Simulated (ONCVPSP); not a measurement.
# Changing the settings of an ONCV potential for Yb, part 2 of 3

One potential is built and tested. Then one design choice at a time is changed, to learn what it costs or gains.

ONCVPSP 4.0.1; first potential LDA (Perdew-Zunger), fully relativistic. Earlier steps stand in the parts before.

## 6. Variant: local potential polynomial inside 1.85 bohr (lpopt 5, dvloc0 10 Ha)

File Yb.dat:

```
# ATOM AND REFERENCE CONFIGURATION
# atsym  z   nc   nv     iexc    psfile
  Yb 70.00   10    4        3      upf
#
#   n    l    f
    1    0    2.00
    2    0    2.00
    2    1    6.00
    3    0    2.00
    3    1    6.00
    3    2   10.00
    4    0    2.00
    4    1    6.00
    4    2   10.00
    4    3   13.00
    5    0    2.00
    5    1    6.00
    5    2    1.00
    6    0    2.00
#
# PSEUDOPOTENTIAL AND OPTIMIZATION
# lmax
    2
#
#   l,   rc,      ep,       ncon, nbas, qcut
    0    2.15    0.00    4    9    5.70
    1    2.15    0.00    3    7    7.00
    2    2.35    0.00    4    8    4.90
#
# LOCAL POTENTIAL
# lloc, lpopt,  rc(5),   dvloc0
    4    5    1.85   10.00
#
# VANDERBILT-KLEINMAN-BYLANDER PROJECTORs
# l, nproj, debl
    0    2    1.00
    1    1    3.40
    2    2    3.70
#
# MODEL CORE CHARGE
# icmod, fcfact, rcfact
    0    0.00    0.00
#
# LOG DERIVATIVE ANALYSIS
# epsh1, epsh2, depsh
   -4.00    5.00    0.02
#
# OUTPUT GRID
# rlmax, drl
    6.00    0.01
#
# TEST CONFIGURATIONS
# ncnf
    4
# nvcnf
#   n    l    f
    4
    5    0    2.00
    5    1    6.00
    5    2    1.00
    6    0    1.00
#
    4
    5    0    2.00
    5    1    6.00
    5    2    1.00
    6    0    0.00
#
    4
    5    0    2.00
    5    1    6.00
    5    2    0.00
    6    0    0.00
#
    5
    5    0    2.00
    5    1    6.00
    5    2    1.00
    6    0    0.00
    6    1    1.00
#
```

Started as:

```bash
$ oncvpspr.x < Yb.dat > Yb.out
```

Output in Yb.out (without the consistency checks and plot data):

```text
ONCVPSP  (Optimized Norm-Conservinng Vanderbilt PSeudopotential)
relativistic version 4.0.1

[... all-electron levels as in step 2 ...]

Begin loop to  construct optimized pseudo wave functions
and semi-local pseudopoentials for all angular momenta

Calculating optimized projector #   1

 for l=   0

    Fraction of norm inside rc  0.977309
    Optimizing pswf for qcut=   5.70 a_B^-1,  ecut=  16.25 Ha
    Residual kinetic energy error=  1.73D-06 Ha

    Energy error per electron        Cutoff
         Ha          eV             Ha
         0.01000     0.27211        4.02
         0.00100     0.02721       10.07
         0.00010     0.00272       12.76
         0.00001     0.00027       14.63

Calculating optimized projector #   2

 for l=   0

    Fraction of norm inside rc  0.090410
    Optimizing pswf for qcut=   5.70 a_B^-1,  ecut=  16.25 Ha
    Residual kinetic energy error=  3.89D-06 Ha

    Energy error per electron        Cutoff
         Ha          eV             Ha
         0.01000     0.27211        3.18
         0.00100     0.02721        9.49
         0.00010     0.00272       12.88
         0.00001     0.00027       15.24

Calculating optimized projector #   1

 for l=   1

    Fraction of norm inside rc  0.901134
    Optimizing pswf for qcut=   7.00 a_B^-1,  ecut=  24.53 Ha
    Residual kinetic energy error=  5.97D-08 Ha

    Energy error per electron        Cutoff
         Ha          eV             Ha
         0.01000     0.27211        6.45
         0.00100     0.02721        8.45
         0.00010     0.00272       15.06
         0.00001     0.00027       18.69

Calculating optimized projector #   1

 for l=   1

    Fraction of norm inside rc  0.938399
    Optimizing pswf for qcut=   7.00 a_B^-1,  ecut=  24.53 Ha
    Residual kinetic energy error=  3.15D-08 Ha

    Energy error per electron        Cutoff
         Ha          eV             Ha
         0.01000     0.27211        8.00
         0.00100     0.02721       10.40
         0.00010     0.00272       12.31
         0.00001     0.00027       14.13

   Wellstate for l =  2  n =  8 kap= -3
     eigenvalue =   3.6298
     asymptotic potential =   4.1298
     half-point radius =  4.1672

Calculating optimized projector #   1

 for l=   2

    Fraction of norm inside rc  0.428793
    Optimizing pswf for qcut=   4.89 a_B^-1,  ecut=  11.96 Ha
    Residual kinetic energy error=  4.46D-05 Ha

    Energy error per electron        Cutoff
         Ha          eV             Ha
         0.01000     0.27211        6.73
         0.00100     0.02721        9.17
         0.00010     0.00272       11.35
         0.00001     0.00027       25.24

Calculating optimized projector #   2

 for l=   2

    Fraction of norm inside rc  0.172921
    Optimizing pswf for qcut=   4.89 a_B^-1,  ecut=  11.96 Ha
    Residual kinetic energy error=  2.50D-03 Ha

    Energy error per electron        Cutoff
         Ha          eV             Ha
         0.01000     0.27211        9.96
         0.00100     0.02721       14.19
         0.00010     0.00272       41.99
         0.00001     0.00027       54.42

   Wellstate for l =  2  n =  8 kap=  2
     eigenvalue =   3.6180

Calculating optimized projector #   1

 for l=   2

    Fraction of norm inside rc  0.468576
    Optimizing pswf for qcut=   4.89 a_B^-1,  ecut=  11.96 Ha
    Residual kinetic energy error=  6.55D-05 Ha

    Energy error per electron        Cutoff
         Ha          eV             Ha
         0.01000     0.27211        7.06
         0.00100     0.02721        9.49
         0.00010     0.00272       11.71
         0.00001     0.00027       32.97

Calculating optimized projector #   2

 for l=   2

    Fraction of norm inside rc  0.176084
    Optimizing pswf for qcut=   4.89 a_B^-1,  ecut=  11.96 Ha
    Residual kinetic energy error=  3.19D-03 Ha

    Energy error per electron        Cutoff
         Ha          eV             Ha
         0.01000     0.27211       10.27
         0.00100     0.02721       14.97
         0.00010     0.00272       46.14
         0.00001     0.00027       55.54

Construct Vanderbilt / Kleinmman-Bylander projectors

B matrix Hermiticity error, ll=  0  kap= -1
   1   2    2.0130D-04

  Orthonormal projector coefficients -6.5364E+00 -1.6548E+00

B matrix Hermiticity error, ll=  2  kap= -3
   1   2    1.5220D-04

  Orthonormal projector coefficients -6.1747E+00 -1.6799E+00

B matrix Hermiticity error, ll=  2  kap=  2
   1   2    1.6240D-04

  Orthonormal projector coefficients -6.2993E+00 -1.6696E+00

 Orthonormal scalar projector coefficients, l =  1
 -6.1118E+00 -8.9066E-03

 Orthonormal spin-orbit projector coefficients, l =  1
  6.7412E-01 -1.6150E-01

 Orthonormal scalar projector coefficients, l =  2
 -6.2243E+00 -1.6750E+00 -8.9152E-04 -1.4388E-05

 Orthonormal spin-orbit projector coefficients, l =  2
  6.3009E-02 -3.7642E-02  2.1507E-02 -1.1652E-03

Pseudoatom total energy  -41.358735

Diagnostic tests using Vanderbilt-Kleinman-Bylander pseudopotentials
  relativistic with J = L +/- 1/2 projectors

   l  kap   rcore       rmatch      e in        delta e    norm test   slope test

   0  -1   2.1528477   2.2182128  -2.1807634   0.0000002   1.0002158   1.0002019
   0  -1   2.1528477   2.2182128  -0.1735629   0.0000011   1.0000191   1.0000155

   1  -2   2.1528477   2.2182128  -1.0759108  -0.0000016   0.9999966   1.0000014
   1   1   2.1528477   2.2182128  -1.3156635  -0.0000003   0.9999999   0.9999963

   2  -3   2.3549572   2.4264588  -0.0702270  -0.0000007   1.0000200   1.0000318
   2   2   2.3549572   2.4264588  -0.0819548   0.0000021   1.0000266   1.0000066
   2  -3   2.3549572   2.4264588   3.6297730   0.0000370   1.0001341   1.0001341
   2   2   2.3549572   2.4264588   3.6155928   0.0000342   1.0001311   1.0001311

Diagnostic tests using Vanderbilt-Kleinman-Bylander pseudopotentials
  relativistic with scalar and spin-orbit non-local projectors

   l  kap   rcore       rmatch      e in        delta e    norm test   slope test

   0  -1   2.1528477   2.2182128  -2.1807634   0.0000002   1.0002158   1.0002019
   0  -1   2.1528477   2.2182128  -0.1735629   0.0000011   1.0000191   1.0000155

   1  -2   2.1528477   2.2182128  -1.0759108  -0.0000016   0.9999966   1.0000014
   1   1   2.1528477   2.2182128  -1.3156635  -0.0000003   0.9999999   0.9999963

   2  -3   2.3549572   2.4264588  -0.0702270   0.0000266   1.0000605   1.0005879
   2   2   2.3549572   2.4264588  -0.0819548   0.0000321   1.0000560   1.0004604
   2  -3   2.3549572   2.4264588   3.6297730   0.0000555   1.0001170   1.0001170
   2   2   2.3549572   2.4264588   3.6155928   0.0000570   1.0001122   1.0001122

Ghost test for J = L + 1/2

 Testing for bound ghosts
   n   l    E NL Schr. Eq   E Basis Diag.   E Cutoff

   1   0       -2.180763       -2.180746     75.86
   2   0       -0.173562       -0.152515     75.86

   2   1       -1.075912       -1.075836     33.75

   3   2       -0.070228       -0.063482     62.00

 Testing for highly-localized positive-energy ghosts
       l    <radius>/rc     E Basis Diag.   E Cutoff

Ghost test for J = L - 1/2

 Testing for bound ghosts
   n   l    E NL Schr. Eq   E Basis Diag.   E Cutoff

   1   0       -2.180763       -2.180746     75.86
   2   0       -0.173562       -0.152515     75.86

   2   1       -1.315664       -1.315612     33.75

   3   2       -0.081953       -0.076576     62.00

 Testing for highly-localized positive-energy ghosts
       l    <radius>/rc     E Basis Diag.   E Cutoff

Test configuration 0

   n   l kap    f        eae           eps        diff
   1   0  -1  2.0000-2246.18290469
   2   0  -1  2.0000 -380.59757617
   2   1  -2  4.0000 -324.69372499
   2   1   1  2.0000 -363.12911852
   3   0  -1  2.0000  -85.99598184
   3   1  -2  4.0000  -70.12213462
   3   1   1  2.0000  -78.27659236
   3   2  -3  6.0000  -55.16399424
   3   2   2  4.0000  -56.94679570
   4   0  -1  2.0000  -17.12217511
   4   1  -2  4.0000  -12.14062317
   4   1   1  2.0000  -13.99937083
   4   2  -3  6.0000   -6.65651228
   4   2   2  4.0000   -6.99580372
   4   3  -4  7.4286   -0.33637875
   4   3   3  5.5714   -0.38762654
   5   0  -1  2.0000   -2.18076345   -2.18076329    1.58E-07
   5   1  -2  4.0000   -1.07591084   -1.07591240   -1.56E-06
   5   1   1  2.0000   -1.31566352   -1.31566381   -2.90E-07
   5   2  -3  0.6000   -0.07022704   -0.07022775   -7.18E-07
   5   2   2  0.4000   -0.08195475   -0.08195262    2.13E-06
   6   0  -1  2.0000   -0.17356291   -0.17356183    1.08E-06

    Total energies and differences
      AE_ref= -1.40671255E+04  AE_tst= -1.40671255E+04  dif=  0.00E+00
      PS_ref= -4.13587352E+01  PS_tst= -4.13587352E+01  dif= -4.33E-13
      PSP excitation error=  4.33E-13

Test configuration 1

   n   l kap    f        eae           eps        diff
   1   0  -1  2.0000-2246.43331525
   2   0  -1  2.0000 -380.84649212
   2   1  -2  4.0000 -324.94269667
   2   1   1  2.0000 -363.37820043
   3   0  -1  2.0000  -86.24440590
   3   1  -2  4.0000  -70.37055922
   3   1   1  2.0000  -78.52504740
   3   2  -3  6.0000  -55.41241000
   3   2   2  4.0000  -57.19522064
   4   0  -1  2.0000  -17.37075341
   4   1  -2  4.0000  -12.38926142
   4   1   1  2.0000  -14.24796105
   4   2  -3  6.0000   -6.90515940
   4   2   2  4.0000   -7.24443915
   4   3  -4  7.4286   -0.58493343
   4   3   3  5.5714   -0.63620331
   5   0  -1  2.0000   -2.42966730   -2.43250584   -2.84E-03
   5   1  -2  4.0000   -1.32424416   -1.32588128   -1.64E-03
   5   1   1  2.0000   -1.56434815   -1.56633220   -1.98E-03
   5   2  -3  0.6000   -0.29696971   -0.29713784   -1.68E-04
   5   2   2  0.4000   -0.31120312   -0.31142881   -2.26E-04
   6   0  -1  1.0000   -0.38037710   -0.38019028    1.87E-04

    Total energies and differences
      AE_ref= -1.40671255E+04  AE_tst= -1.40668509E+04  dif=  2.75E-01
      PS_ref= -4.13587352E+01  PS_tst= -4.10842299E+01  dif=  2.75E-01
      PSP excitation error=  1.02E-04

Test configuration 2

   n   l kap    f        eae           eps        diff
   1   0  -1  2.0000-2246.72800774
   2   0  -1  2.0000 -381.13892475
   2   1  -2  4.0000 -325.23522353
   2   1   1  2.0000 -363.67090538
   3   0  -1  2.0000  -86.53566935
   3   1  -2  4.0000  -70.66182291
   3   1   1  2.0000  -78.81637846
   3   2  -3  6.0000  -55.70372388
   3   2   2  4.0000  -57.48655871
   4   0  -1  2.0000  -17.66236344
   4   1  -2  4.0000  -12.68102723
   4   1   1  2.0000  -14.53960602
   4   2  -3  6.0000   -7.19700371
   4   2   2  4.0000   -7.53624899
   4   3  -4  7.4286   -0.87655345
   4   3   3  5.5714   -0.92787252
   5   0  -1  2.0000   -2.72194312   -2.72995236   -8.01E-03
   5   1  -2  4.0000   -1.61434360   -1.61899467   -4.65E-03
   5   1   1  2.0000   -1.85559559   -1.86125177   -5.66E-03
   5   2  -3  0.6000   -0.55778061   -0.55813348   -3.53E-04
   5   2   2  0.4000   -0.57466688   -0.57520610   -5.39E-04
   6   0  -1  0.0000   -0.60472450   -0.60472450    0.00E+00

    Total energies and differences
      AE_ref= -1.40671255E+04  AE_tst= -1.40663586E+04  dif=  7.67E-01
      PS_ref= -4.13587352E+01  PS_tst= -4.05924547E+01  dif=  7.66E-01
      PSP excitation error=  6.24E-04

Test configuration 3

psatom_r: WARNING lschvkbb convergence error n,l,kap,iter=   3   2  -3

ea(ii),et,emin,emax -7.022775E-02 -7.725053E-02 -7.725053E-02 -7.725053E-02

psatom_r: WARNING lschvkbb convergence error n,l,kap,iter=   1   0  -1

ea(ii),et,emin,emax -2.191272E+00 -1.972145E+00 -1.972145E+00 -1.972145E+00

psatom_r: WARNING lschvkbb convergence error n,l,kap,iter=   2   1  -2

ea(ii),et,emin,emax -1.086069E+00 -9.774625E-01 -9.774625E-01 -9.774625E-01

psatom_r: WARNING lschvkbb convergence error n,l,kap,iter=   3   2  -3

ea(ii),et,emin,emax -7.022775E-02 -6.320498E-02 -6.320498E-02 -6.320498E-02

psatom_r: WARNING lschvkbb convergence error n,l,kap,iter=   2   0  -1

ea(ii),et,emin,emax -1.807336E-01 -1.626602E-01 -1.626602E-01 -1.626602E-01
run_config_r: WARNING for fully non-local PS atom,
 WARNING no output for configuration 4

Test configuration 4

   n   l kap    f        eae           eps        diff
   1   0  -1  2.0000-2246.48560726
   2   0  -1  2.0000 -380.89808441
   2   1  -2  4.0000 -324.99426416
   2   1   1  2.0000 -363.42980448
   3   0  -1  2.0000  -86.29569346
   3   1  -2  4.0000  -70.42183859
   3   1   1  2.0000  -78.57634383
   3   2  -3  6.0000  -55.46371237
   3   2   2  4.0000  -57.24652893
   4   0  -1  2.0000  -17.42229401
   4   1  -2  4.0000  -12.44087330
   4   1   1  2.0000  -14.29951363
   4   2  -3  6.0000   -6.95681490
   4   2   2  4.0000   -7.29607672
   4   3  -4  7.4286   -0.63654126
   4   3   3  5.5714   -0.68783192
   5   0  -1  2.0000   -2.48180593   -2.49153274   -9.73E-03
   5   1  -2  4.0000   -1.37519306   -1.38207682   -6.88E-03
   5   1   1  2.0000   -1.61591491   -1.62368590   -7.77E-03
   5   2  -3  0.6000   -0.33655884   -0.33938713   -2.83E-03
   5   2   2  0.4000   -0.35164245   -0.35465351   -3.01E-03
   6   0  -1  0.0000   -0.41002460   -0.60472450   -1.95E-01
   6   1  -2  0.6667   -0.24511554   -0.24354623    1.57E-03
   6   1   1  0.3333   -0.26638253   -0.26203496    4.35E-03

    Total energies and differences
      AE_ref= -1.40671255E+04  AE_tst= -1.40666952E+04  dif=  4.30E-01
      PS_ref= -4.13587352E+01  PS_tst= -4.09248667E+01  dif=  4.34E-01
      PSP excitation error= -3.57E-03
```

It took 11 s on 1 thread, shared host.

1 test gave no usable energy difference (5s2 5p6 5d0 6s0).

Energies count from the reference configuration 5s2 5p6 5d1 6s2; the error is all-electron less pseudo.

| valence configuration | charge | ΔE all-electron (eV) | error AE − PS (meV) |
| --- | --- | --- | --- |
| 5s2 5p6 5d1 6s1 | +1 | 7.472 | +2.8 |
| 5s2 5p6 5d1 6s0 | +2 | 20.869 | +17 |
| 5s2 5p6 5d1 6s0 6p1 | +1 | 11.709 | -97 |

Against the first potential, the loose cutoff stays at 10 Ha, the largest error in the tests that it solved is -97 meV (5s2 5p6 5d1 6s0 6p1), there is no bound ghost and the phase difference near zero goes from 2.67 to 0.09 rad.

(Part 2 of 3 ends here.)
